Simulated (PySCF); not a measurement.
**One shape, several levels: CHBrClF (bromochlorofluoromethane)**

Wanted: a comparison of 5 runs (HF/STO-3G, B3LYP/cc-pVDZ, B3LYP/6-31G*, TPSS/6-31G*, TPSS/def2-SVPD) of CHBrClF (bromochlorofluoromethane). 

The results are computed with PySCF 2.14.0.

## 1. The structure to begin with

CHBrClF has 5 atoms, charge 0, and is taken as a singlet. As SMILES, `FC(Cl)Br`. Geometry: relaxed at PBE0-D4/def2-TZVP.

Bond lengths: F1–C2 1.339 Å, C2–Cl3 1.753 Å, C2–Br4 1.934 Å, C2–H5 1.087 Å. Angles: F1–C2–Cl3 109.8°, F1–C2–Br4 109.3°, Cl3–C2–Br4 111.8°, F1–C2–H5 109.9°, Cl3–C2–H5 108.8°, Br4–C2–H5 107.2°.

## 2. Energy and forces at HF/STO-3G (run 1)

File job.py:

```python
from pyscf import gto

mol = gto.M(
    atom=[
    ('F', (-0.468900, 0.166900, 1.292700)),
    ('C', (0.049600, 0.103800, 0.059700)),
    ('Cl', (1.396100, -1.018300, 0.038800)),
    ('Br', (-1.333700, -0.411000, -1.190000)),
    ('H', (0.406800, 1.084900, -0.242500)),
],
    verbose=4,
    basis='sto-3g',
    max_memory=1860,
)

mf = mol.RHF()
mf.conv_tol = 1e-10
mf.kernel()
if not mf.converged:
    mf = mf.newton().run(mf.mo_coeff, mf.mo_occ)

e_final = mf.e_tot
print('Final energy', e_final)
grad = mf.nuc_grad_method().kernel()
dip = mf.dip_moment()
pop, q = mf.mulliken_pop()
```

On the command line:

```bash
$ OMP_NUM_THREADS=1 python job.py
```

Log:

```text
PySCF version 2.14.0

[... 57 lines left out ...]
converged SCF energy = -3135.25568169981
Final energy -3135.2556816998112
[... 11 lines left out ...]
Dipole moment(X, Y, Z, Debye): -0.24864,  1.58569, -0.07890
[... 44 lines left out ...]
charge of    4H =      0.11786
```

It took 1.6 s on 1 thread of Arm Neoverse V2, shared host; peak memory 0.12 GiB.

## 3. Energy and forces at B3LYP/cc-pVDZ (run 2)

File calc.py:

```python
from pyscf import gto, dft

mol = gto.Mole()
mol.atom = '''
F       -0.468900       0.166900       1.292700
C        0.049600       0.103800       0.059700
Cl       1.396100      -1.018300       0.038800
Br      -1.333700      -0.411000      -1.190000
H        0.406800       1.084900      -0.242500
'''
mol.max_memory = 1860
mol.spin = 0
mol.basis = 'cc-pvdz'
mol.verbose = 3
mol.build()

mf = dft.RKS(mol)
mf.xc = 'b3lyp'
mf.conv_tol = 1e-10
mf.grids.level = 5
mf.kernel()
if not mf.converged:
    mf = mf.newton().run(mf.mo_coeff, mf.mo_occ)

etot = mf.e_tot
print('E = %.10f Eh' % etot)
grad = mf.nuc_grad_method().kernel()
mf.analyze()
```

On the command line:

```bash
$ OMP_NUM_THREADS=1 python calc.py
```

Log:

```text
converged SCF energy = -3172.91040838975
[... 15 lines left out ...]
MO #6   energy= -56.357575197287   occ= 2
[... 8 lines left out ...]
MO #15  energy= -6.54266950411024  occ= 2
[... 8 lines left out ...]
MO #24  energy= -0.808844175438703 occ= 2
[... 8 lines left out ...]
MO #33  energy= -0.306480107652235 occ= 2
[... 8 lines left out ...]
MO #42  energy= 0.441699329290577  occ= 0
[... 8 lines left out ...]
MO #51  energy= 0.58233053076793   occ= 0
[... 8 lines left out ...]
MO #60  energy= 1.03198943727418   occ= 0
[... 8 lines left out ...]
MO #69  energy= 1.72051239586929   occ= 0
[... 8 lines left out ...]
MO #78  energy= 4.01193928804499   occ= 0
[... 6 lines left out ...]
Dipole moment(X, Y, Z, Debye):  0.44990,  1.03996, -0.42893
```

Run time: 23 s. Hardware: 1 thread of Arm Neoverse V2, shared host; peak memory 0.76 GiB.

Runs 3 to 4 aren't shown in full; the table further down has their settings and results.

## 4. Energy and forces at TPSS/def2-SVPD (run 5)

File run.py:

```python
# FC(Cl)Br
from pyscf import gto, dft

mol = gto.Mole()
mol.atom = '''
F     -0.886093     0.315395     2.442849
C      0.093730     0.196154     0.112817
Cl     2.638247    -1.924308     0.073321
Br    -2.520328    -0.776677    -2.248774
H      0.768741     2.050164    -0.458259
'''
mol.spin = 0
mol.charge = 0
mol.unit = 'bohr'
mol.basis = 'def2-svpd'
mol.max_memory = 1860
mol.verbose = 4
mol.build()

ks = dft.RKS(mol, xc='tpss')
ks.grids.level = 5
ks.conv_tol = 1e-10
ks.kernel()
if not ks.converged:
    ks = ks.newton().run(ks.mo_coeff, ks.mo_occ)

e_tot = ks.e_tot
print('E = %.10f Eh' % e_tot)
grad = ks.nuc_grad_method().kernel()
ks.analyze()
```

On the command line:

```bash
$ OMP_NUM_THREADS=1 python run.py
```

Log:

```text
PySCF version 2.14.0

[... 95 lines left out ...]
Two-electron Coulomb Energy =         1690.891503586660519
[... 16 lines left out ...]
MO #14  energy= -6.34928269377285  occ= 2
[... 14 lines left out ...]
MO #29  energy= -0.374702448421038 occ= 2
[... 14 lines left out ...]
MO #44  energy= 0.0872254963046553 occ= 0
[... 14 lines left out ...]
MO #59  energy= 0.290706803068201  occ= 0
[... 14 lines left out ...]
MO #74  energy= 0.674376019961184  occ= 0
[... 14 lines left out ...]
MO #89  energy= 0.951022611694807  occ= 0
[... 14 lines left out ...]
MO #104 energy= 2.02484122822264   occ= 0
[... 14 lines left out ...]
MO #119 energy= 3.84516458483597   occ= 0
[... 127 lines left out ...]
Dipole moment(X, Y, Z, Debye):  0.41904,  0.99269, -0.44155
```

Run time: 67 s. Hardware: 1 thread of Arm Neoverse V2, shared host; peak memory 1.2 GiB.

## 5. The series

```
run                               level  integration grid   energy (Eh)  dipole moment (D)  HOMO energy (eV)  LUMO energy (eV)  wall time
  1                           HF/STO-3G                 –  -3135.255682               1.61             -9.33              7.78      1.6 s
  2                       B3LYP/cc-pVDZ                 5  -3172.910408               1.21             -8.15             -0.94       23 s
  3  B3LYP/6-31G* (spherical functions)                 5  -3172.592816               1.29             -8.23             -1.12       25 s
  4   TPSS/6-31G* (spherical functions)                 5  -3172.498771               1.29             -7.29             -1.77       38 s
  5                      TPSS/def2-SVPD                 5  -3172.295821               1.16             -7.50             -2.03       67 s
```

## 6. Outcome

| quantity | value |
| --- | --- |
| run 5: total energy | -3172.29582 Eh |
| run 5: dipole moment | 1.16 D |
| run 5: HOMO energy | -7.50 eV |
| run 5: LUMO energy | -2.03 eV |
| run 5: HOMO–LUMO gap | 5.47 eV |
| run 5: largest force on an atom | 0.778 eV/Å |

**Reading.** The dipole moment (its size) runs from 1.16 D (TPSS/def2-SVPD) to 1.61 D (HF/STO-3G). The two ends differ in method and basis. The HOMO–LUMO gap runs from 5.47 eV (TPSS/def2-SVPD) to 17.11 eV (HF/STO-3G). Totals of different functionals can't be ranked against each other. In run 1 the basis is minimal, so the values are rough. All runs together took 2.6 min, the longest 67 s.
